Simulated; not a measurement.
# Rb3Ir: one candidate structure, part 2 of 3

Aim: relax Rb3Ir from this start, anti-BiF3 (D0_3) type (Fm-3m, No. 225), and see where it ends.

DFT PBE, scalar-relativistic, plane waves, PAW.

## (4) Second relaxation

input.yaml reads:

```yaml
crystal:
  lattice:
    - [0.0, 4.148281419, 4.148281419]
    - [4.148281419, 0.0, 4.148281419]
    - [4.148281419, 4.148281419, 0.0]
  atoms:
    - { symbol: Rb, position: [0.5, 0.5, 0.5] }
    - { symbol: Rb, position: [0.25, 0.25, 0.25] }
    - { symbol: Rb, position: [0.75, 0.75, 0.75] }
    - { symbol: Ir, position: [0.0, 0.0, 0.0] }
basis:
  ecutwfc: 420
kpoints:
  mp_grid: { grid: [10, 10, 10] }
hamiltonian:
  xc: pbe
scf:
  occupations: { method: gaussian, width: 0.1 }
output:
  forces: true
  stress: true
  eigenvalues: true
  write_density: true
  write_potential: true
  elf: true
  volumetric_format: npy
relax:
  adjacent_minimum: "off"
  f_tol: 0.01
  max_steps: 80
  cell: { stress_tol: 0.05 }
```

Command:

```console
$ dft run input.yaml --threads 1 --pin off --max-ram 2560MiB --backend cpu --events-out ev --progress --plain --runs-dir out
```

The log of the run, shortened:

```text
Warning: RAYON_NUM_THREADS=1 ignored (pool sized by the plan → 1); use --threads N
[...]
Pseudopotentials: kind: paw
Pseudopotential: Rb, paw, valence charge 9, recommended cutoff 420 eV (normal), Rb.paw
Pseudopotential: Ir, paw, valence charge 17, recommended cutoff 420 eV (normal), Ir.paw
Functional definition: PBE
[...]
Crystal: 4 atoms, lattice volume = 142.769 Å³
[...]
--- Relaxed structure (1 steps of the walk, 1 accepted, 1 SCFs on fresh bases) ---
  F+E_penalty+E_count = -21734.15793604 eV   max|allowed force component| = 5.782e-18 eV/Å   (the final SCF, on the basis selected at the relaxed cell)
  cell:  # Å, volume = 142.7692 Å³
    - [0.0, 4.148281419, 4.148281419]
    - [4.148281419, 0.0, 4.148281419]
    - [4.148281419, 4.148281419, 0.0]
  atoms:
    - { symbol: Rb, position: [0.5, 0.5, 0.5] }
    - { symbol: Rb, position: [0.25, 0.25, 0.25] }
    - { symbol: Rb, position: [0.75, 0.75, 0.75] }
    - { symbol: Ir, position: [0.0, 0.0, 0.0] }
```

It took 28 s on 1 thread of Arm Neoverse V1, shared host; peak memory 0.46 GiB.

Step by step:

| step | energy from step 1 (eV/cell) | largest force component (eV/Å) | pressure (GPa) | volume (Å³) |
| --- | --- | --- | --- | --- |
| 1 | 0.0000 | 0.0000 | -0.02 | 142.77 |
| 2 | 0.0000 | 0.0000 | -0.02 | 142.77 |

Step 1 is the start. Step 2 repeats the geometry before it on a plane-wave basis chosen anew for that cell, so its energy need not be comparable with the rows above.

Lengths and angles in the start's conventional setting:

|  | before | after | change |
| --- | --- | --- | --- |
| a (Å) | 8.297 | 8.297 | 0.0 % |
| b (Å) | 8.297 | 8.297 | 0.0 % |
| c (Å) | 8.297 | 8.297 | 0.0 % |
| volume (Å³/atom) | 35.69 | 35.69 | 0.0 % |
| shortest distance (Å) | 3.593 | 3.593 | 0.0 % |
| space group (0.01 Å) | Fm-3m | Fm-3m | same |

Forces and stress were held to the start's 48 operations: a distortion of lower symmetry was not tested.

The maps below are laid out on this run's own conventional cell (a, b, c = 8.297, 8.297, 8.297 Å).

Density in a lattice plane of the grid's cell (edges 8.30 and 8.30 Å, at 0.000 of the third edge), which holds Rb and Ir.

Ten even steps from '0' (0.02 e/Å³) to '9' (8.99 e/Å³):
```
862000000012221000000026
210000000000100000000001
000000000000000000000000
000000000000000000000000
000000000000000000000000
000000000000000000000000
000000000000000000000000
100000000001210000000000
221000000026862000000012
021000000039993000000012
221000000026862000000012
100000000001210000000000
000000000000000000000000
000000000000000000000000
000000000000000000000000
000000000000000000000000
000000000000000000000000
210000000000100000000001
862000000012221000000026
993000000012021000000039
```
Columns run along the first of these edges and rows up along the second, over one cell in 24 and 20 even steps from the bottom left corner. Atoms in the plane (fractional): Rb at (0.00, 0.50), Rb at (0.50, 0.00), Ir at (0.00, 0.00), Ir at (0.50, 0.50).

ELF in the same plane.

Ten even steps from '0' (0.00) to '9' (0.87):
```
775344201898689810244357
554443200489998400234445
334432100024542000123443
444310000000000000001344
222100000122222100000122
000000001344444310000000
542000123443334432100024
998400234445554443200489
689810244357775344201898
049820244466366444202894
689810244357775344201898
998400234445554443200489
542000123443334432100024
000000001344444310000000
222100000122222100000122
444310000000000000001344
334432100024542000123443
554443200489998400234445
775344201898689810244357
366444202894049820244466
```
Columns run along the first of these edges and rows up along the second, over one cell in 24 and 20 even steps from the bottom left corner. Atoms in the plane (fractional): Rb at (0.00, 0.50), Rb at (0.50, 0.00), Ir at (0.00, 0.00), Ir at (0.50, 0.50).

Both are smooth fields of the valence electrons: close to the nuclei they are not physical.

## (5) Stability test: the unmoved cell on a coarse mesh

input.yaml reads:

```yaml
crystal:
  lattice:
    - [-4.148281419, 0.0, -4.148281419]
    - [-4.148281419, -4.148281419, 0.0]
    - [-8.296562838, 4.148281419, 4.148281419]
  atoms:
    - { symbol: Rb, position: [0.25, 0.25, 0.25] }
    - { symbol: Rb, position: [0.75, 0.75, 0.75] }
    - { symbol: Rb, position: [0.625, 0.625, 0.125] }
    - { symbol: Rb, position: [0.125, 0.125, 0.625] }
    - { symbol: Rb, position: [0.875, 0.875, 0.375] }
    - { symbol: Rb, position: [0.375, 0.375, 0.875] }
    - { symbol: Ir, position: [0.0, 0.0, 0.0] }
    - { symbol: Ir, position: [0.5, 0.5, 0.5] }
basis:
  ecutwfc: 420
kpoints:
  mp_grid: { grid: [6, 6, 6] }
hamiltonian:
  xc: pbe
scf:
  occupations: { method: gaussian, width: 0.1 }
output:
  forces: true
  stress: true
  eigenvalues: true
```

Command:

```console
$ dft run input.yaml --threads 1 --pin off --max-ram 2560MiB --backend cpu --events-out ev --progress --plain --runs-dir out
```

The log of the run, shortened:

```text
[...]
SCF converged after 10 iterations
Free energy (F): -43468.315905 eV
[...]
E sigma→0 (E₀):  -43468.312598 eV
Entropy (-TS):   -0.006615 eV (-0.827 meV/atom)
Fermi energy:    7.395765 eV
[...]
--- Forces (eV/Å), atoms counted from 1 ---
  atom   1  Rb     0.00000000    -0.00000000     0.00000000
  atom   2  Rb    -0.00000000     0.00000000    -0.00000000
  atom   3  Rb    -0.00012203     0.00012203     0.00012203
[...]
  atom   5  Rb     0.00012203    -0.00012203    -0.00012203
  atom   6  Rb     0.00012203    -0.00012203    -0.00012203
  atom   7  Ir    -0.00000000    -0.00000000    -0.00000000
  atom   8  Ir    -0.00000000    -0.00000000     0.00000000
[...]
--- Stress (GPa, compression-positive) ---
       -0.006977       0.001363       0.001363
        0.001363      -0.006977      -0.001363
        0.001363      -0.001363      -0.006977
  P = ⅓ Tr σ = -0.0070 GPa (-0.070 kbar)
--- Band table (eV; the first three rows and the last of 32) ---
[...]
```

It took 32 s on 1 thread of Arm Neoverse V1, shared host; peak memory 0.65 GiB.

The cell is 2 times the relaxed one, so that distortions of longer period can show.

[end of part 2 of 3]
